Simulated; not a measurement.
# Al3NiW: from a guess to a relaxed structure

The task: take a trial cell of Al3NiW to zero force and stress.

Method: DFT PBE, scalar-relativistic, plane waves, PAW.

## Step 1: The starting structure

It takes space group Pm-3m (No. 221, cubic). The conventional cell has a = 4.110 Å, b = 4.110 Å, c = 4.110 Å, α = 90.00°, β = 90.00°, γ = 90.00°. Al (site symmetry 4/mmm) is surrounded by 2 W at 2.06 Å. Ni (site symmetry m-3m) is surrounded by 12 Al at 2.91 Å. W (site symmetry m-3m) has 6 Al at 2.06 Å as nearest neighbours.

Structure file:

```xyz
5
Lattice="4.1102 0.0000 0.0000 0.0000 4.1102 0.0000 0.0000 0.0000 4.1102" Properties=species:S:1:pos:R:3 pbc="T T T"
Al    0.0000    2.0551    2.0551
Al    2.0551    0.0000    2.0551
Al    2.0551    2.0551    0.0000
Ni    0.0000    0.0000    0.0000
W     2.0551    2.0551    2.0551
```

Recipe of the guess: species swapped into a database cell of Mn3AgN (Pm-3m, No. 221), with Al on the Mn sites, Ni on the Ag sites and W on the N sites. The dimensions are guesses.

## Step 2: The guess as it stands, on a coarse mesh

Input file input.yaml:

```yaml
crystal:
  lattice:
    - [4.1101534, 0.0, 0.0]
    - [0.0, 4.1101534, 0.0]
    - [0.0, 0.0, 4.1101534]
  atoms:
    - { symbol: Al, position: [0.0, 0.5, 0.5] }
    - { symbol: Al, position: [0.5, 0.0, 0.5] }
    - { symbol: Al, position: [0.5, 0.5, 0.0] }
    - { symbol: Ni, position: [0.0, 0.0, 0.0], spin: 2.0 }
    - { symbol: W, position: [0.5, 0.5, 0.5] }
basis:
  ecutwfc: 420
kpoints:
  mp_grid: { grid: [4, 4, 4] }
hamiltonian:
  xc: pbe
scf:
  occupations: { method: gaussian, width: 0.1 }
  lower_state_search: "off"
output:
  forces: true
  stress: true
  eigenvalues: true
  populations: true
magnetization:
  spin_polarized: true
```

Launch:

```console
> dft run input.yaml --threads 1 --pin off --max-ram 2560MiB --backend cpu --events-out ev --progress --plain --runs-dir out
```

The log of the run, shortened:

```text
[...]
SCF converged after 22 iterations
Magnetization: -0.0000 μB (20.5000 up, 20.5000 down)
Absolute magnetization: 0.0000 μB (∫|ρ↑−ρ↓|, with the PAW one-centre terms)
Spin contamination: 0.0000 ħ² per cell (⟨S²⟩ above its minimum at these occupations)
Per-site moments (μB) at R_I (Å): [(-8.606276503029051e-8, 0.8477191387499999), (-8.606276518021918e-8, 0.8477191387499999), (-8.606276501288099e-8, 0.8477191387499999), (-6.876619708168858e-6, 1.1988559031034893), (-2.917815232263603e-7, 0.8477191387499999)]
Free energy (F): -17824.893526 eV
[...]
E sigma→0 (E₀):  -17824.884592 eV
Entropy (-TS):   -0.017867 eV (-3.573 meV/atom)
Fermi energy:    12.792961 eV
[...]
  atom   3  Al     0.00000000    -0.00000000    -0.00000000
  atom   4  Ni    -0.00000000     0.00000000     0.00000000
  atom   5  W      0.00000000    -0.00000000    -0.00000000
[...]
--- Stress (GPa, compression-positive) ---
       71.656253       0.000000       0.000000
       -0.000000      71.656253       0.000000
        0.000000       0.000000      71.656253
  P = ⅓ Tr σ = 71.6563 GPa (716.563 kbar)
--- Band table (eV; the first three rows and the last of 20) ---
[... band rows left out ...]
[...]
--- Löwdin populations: 5 sites ---
  site symbol       q [e]    m [muB]
     0     Al      2.6661    -0.0000
     1     Al      2.6661    -0.0000
     2     Al      2.6661    -0.0000
     3     Ni     17.3515    -0.0000
     4      W     15.3546    -0.0000
  spilling = 0.007211 (of n_electrons = 41.000000)
```

Run time: 10 s. Hardware: 1 thread of Arm Neoverse N1, shared host; peak memory 0.34 GiB.

Site by site:

```csv
atom,Löwdin electrons
Al1,2.67
Al2,2.67
Al3,2.67
Ni4,17.35
W5,15.35
```

The Löwdin counts miss 0.30 of the 41 electrons, which the atomic orbitals do not span, so they are no charges.

From the probe: pressure 71.7 GPa, largest force 0.00 eV/Å, gap on this mesh none (metal). A cheap, loose relaxation comes first.

[end of part 1 of 4]
